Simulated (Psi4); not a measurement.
# CH4BFO2 (SMILES COB(O)F): MP2/cc-pVTZ (density fitting, density fitting for correlation, sweep point 2)

What is the vertical ionisation energy of CH4BFO2 at MP2/cc-pVTZ (density fitting, density fitting for correlation, sweep point 2)? 

The calculation is run with Psi4 1.11.

## 1. The molecule

CH4BFO2: 9 atoms, total charge 0, spin state singlet. As SMILES, `COB(O)F`. Geometry: relaxed at PBE0-D4/def2-TZVP. This is one conformer, not always the lowest.

Bond lengths: C1–O2 1.414 Å, O2–B3 1.344 Å, B3–O4 1.361 Å, B3–F5 1.336 Å, C1–H6 1.092 Å, C1–H7 1.091 Å, C1–H8 1.092 Å, O4–H9 0.959 Å. Some angles: C1–O2–B3 122.2°, O2–B3–O4 122.7°, O2–B3–F5 117.4°, O4–B3–F5 119.9°, O2–C1–H6 108.8°, O2–C1–H7 111.8°, O2–C1–H8 108.7°, B3–O4–H9 112.6°, H6–C1–H7 109.3°, H6–C1–H8 108.7°.

## 2. A single-point energy at MP2/cc-pVTZ (density fitting, density fitting for correlation, sweep point 2)

The input, calc.in:

```
memory 1.6 GB

molecule geom {
  0 1
  C     -1.22699917     0.92842245    -2.05205360
  O     -0.92029662     1.30315514     0.57561058
  B      0.60546825    -0.16081569     1.98326757
  O      1.96607106    -2.10572182     0.99153930
  F      0.75872504     0.35470159     4.45087194
  H     -3.21536900     0.53894989    -2.44039232
  H     -0.07691185    -0.63816051    -2.74237055
  H     -0.68615956     2.65884466    -3.03603399
  H      2.96252365    -2.96705899     2.23743573
  units au
  symmetry c1
}

set globals {
  puream true
  scf_type df
  num_frozen_docc 5
}

result = energy("mp2/cc-pVTZ")
```

Started as:

```console
$ psi4 calc.in calc.out -n 1
```

calc.out, cut to the lines that bear on the results:

```text
[...]
  Running in c1 symmetry.
[...]
  Nuclear repulsion =  174.221103798893495
[...]
  Multiplicity = 1
[...]
  Nalpha       = 20
  Nbeta        = 20
[...]
    Number of basis functions: 206
[...]
   @DF-RHF iter   1:  -314.20186697064099   -1.09776e+00   2.93181e-03 ADIIS/DIIS
[...]
   @DF-RHF iter  11:  -314.34196960210198   -2.84786e-11   9.39010e-09 DIIS
[...]
    Orbital Energies [Eh]
    ---------------------
    Doubly Occupied:
       1A    -26.289244     2A    -20.581928     3A    -20.569306
       4A    -11.281186     5A     -7.689277     6A     -1.605859
       7A     -1.398942     8A     -1.368144     9A     -0.949556
      10A     -0.785946    11A     -0.757371    12A     -0.715396
      13A     -0.683495    14A     -0.644540    15A     -0.632735
      16A     -0.611005    17A     -0.577066    18A     -0.550010
      19A     -0.502359    20A     -0.471000
[...]
  @DF-RHF Final Energy:  -314.34196960210198
   => Energetics <=
    Nuclear Repulsion Energy =            174.2211037988934947
    One-Electron Energy =                -779.7974136159456293
    Two-Electron Energy =                 291.2343402149501230
    Total Energy =                       -314.3419696021019831
[...]
 Multipole Moments:
 ------------------------------------------------------------------------------------
     Multipole            Electronic (a.u.)      Nuclear  (a.u.)        Total (a.u.)
 ------------------------------------------------------------------------------------
 L = 1.  Multiply by 2.5417464519 to convert [e a0] to [Debye]
 Dipole X            :          1.7300462           -1.4642665            0.2657797
 Dipole Y            :         -0.1327240           -0.3362175           -0.4689416
 Dipole Z            :          6.9515387           -7.4593349           -0.5077963
 Magnitude           :                                                    0.7405418
[...]
```

It took 4.5 s on 1 thread of INTEL XEON PLATINUM 8581C at 2.10GHz (Emerald Rapids), shared host; peak memory 0.41 GiB.

## 3. The doublet cation at the same level

The input, job.inp:

```
memory 1600 MB

molecule {
  1 2
  C     -1.22699917     0.92842245    -2.05205360
  O     -0.92029662     1.30315514     0.57561058
  B      0.60546825    -0.16081569     1.98326757
  O      1.96607106    -2.10572182     0.99153930
  F      0.75872504     0.35470159     4.45087194
  H     -3.21536900     0.53894989    -2.44039232
  H     -0.07691185    -0.63816051    -2.74237055
  H     -0.68615956     2.65884466    -3.03603399
  H      2.96252365    -2.96705899     2.23743573
  units au
  symmetry c1
}

set {
  reference       uhf
  puream          true
  scf_type        df
  num_frozen_docc 5
  maxiter         100
}

energy('mp2/cc-pVTZ')
```

Started as:

```console
$ psi4 -i job.inp -o job.out -n 1
```

job.out, cut to the lines that bear on the results:

```text
[...]
  Running in c1 symmetry.
[...]
  Nuclear repulsion =  174.221103798893495
[...]
  Multiplicity = 2
[...]
  Nalpha       = 20
  Nbeta        = 19
[...]
    Number of basis functions: 206
[...]
   @DF-UHF iter   1:  -313.78680924867564   -6.82704e-01   2.68714e-03 DIIS/ADIIS
[...]
   @DF-UHF iter  21:  -313.95552096068621   -3.67891e-10   9.38983e-09 DIIS
[...]
   @S^2 Observed:                7.631978103E-01
[...]
    Orbital Energies [Eh]
    ---------------------
    Alpha Occupied:
       1A    -26.514702     2A    -21.025661     3A    -20.813776
       4A    -11.549845     5A     -7.969311     6A     -1.844845
       7A     -1.812847     8A     -1.608651     9A     -1.269305
      10A     -1.085869    11A     -1.085332    12A     -1.016508
      13A     -0.977362    14A     -0.935326    15A     -0.886624
      16A     -0.882504    17A     -0.822028    18A     -0.819050
      19A     -0.789887    20A     -0.771005
    Alpha Virtual:
      21A     -0.054966    22A     -0.036304    23A     -0.020276
      24A      0.002318    25A      0.026081    26A      0.048983
[...]
  @DF-UHF Final Energy:  -313.95552096068621
   => Energetics <=
    Nuclear Repulsion Energy =            174.2211037988934947
    One-Electron Energy =                -768.7645039768488004
    Two-Electron Energy =                 280.5878792172690623
    Total Energy =                       -313.9555209606862149
  UHF NO Occupations:
  HONO-2 :   18  A 1.9980715
  HONO-1 :   19  A 1.9970190
  HONO-0 :   20  A 1.0000000
  LUNO+0 :   21  A 0.0029810
  LUNO+1 :   22  A 0.0019285
[...]
 Multipole Moments:
 ------------------------------------------------------------------------------------
     Multipole            Electronic (a.u.)      Nuclear  (a.u.)        Total (a.u.)
 ------------------------------------------------------------------------------------
 L = 1.  Multiply by 2.5417464519 to convert [e a0] to [Debye]
 Dipole X            :          0.9062290           -1.4642665           -0.5580374
 Dipole Y            :          0.5206590           -0.3362175            0.1844415
 Dipole Z            :          5.7209016           -7.4593349           -1.7384333
 Magnitude           :                                                    1.8350953
[...]
```

It took 6.3 s on 1 thread of INTEL XEON PLATINUM 8581C at 2.10GHz (Emerald Rapids), shared host; peak memory 0.41 GiB.

## 4. Summary of results

At MP2/cc-pVTZ (density fitting, density fitting for correlation, sweep point 2), 5 core orbitals frozen:

| quantity | value |
| --- | --- |
| singlet CH4BFO2: total energy | -315.33491 Eh |
| singlet CH4BFO2: HOMO energy (Hartree–Fock orbitals) | -12.82 eV |
| singlet CH4BFO2: LUMO energy (Hartree–Fock orbitals) | 3.82 eV |
| singlet CH4BFO2: HOMO–LUMO gap (Hartree–Fock orbitals) | 16.64 eV |
| singlet CH4BFO2: correlation energy (5 core orbitals frozen) | -992.9 mEh |
| doublet cation: total energy | -314.89478 Eh |
| doublet cation: HOMO energy (Hartree–Fock orbitals) (highest over α and β) | -20.39 eV |
| doublet cation: LUMO energy (Hartree–Fock orbitals) (lowest over α and β) | -8.28 eV |
| doublet cation: correlation energy (5 core orbitals frozen) | -939.3 mEh |
| doublet cation: ⟨S²⟩ of the reference determinant | 0.763 |
| vertical ionisation energy (to the doublet cation) | 11.977 eV |

Removing an electron at fixed nuclei costs 11.98 eV (1156 kJ/mol).
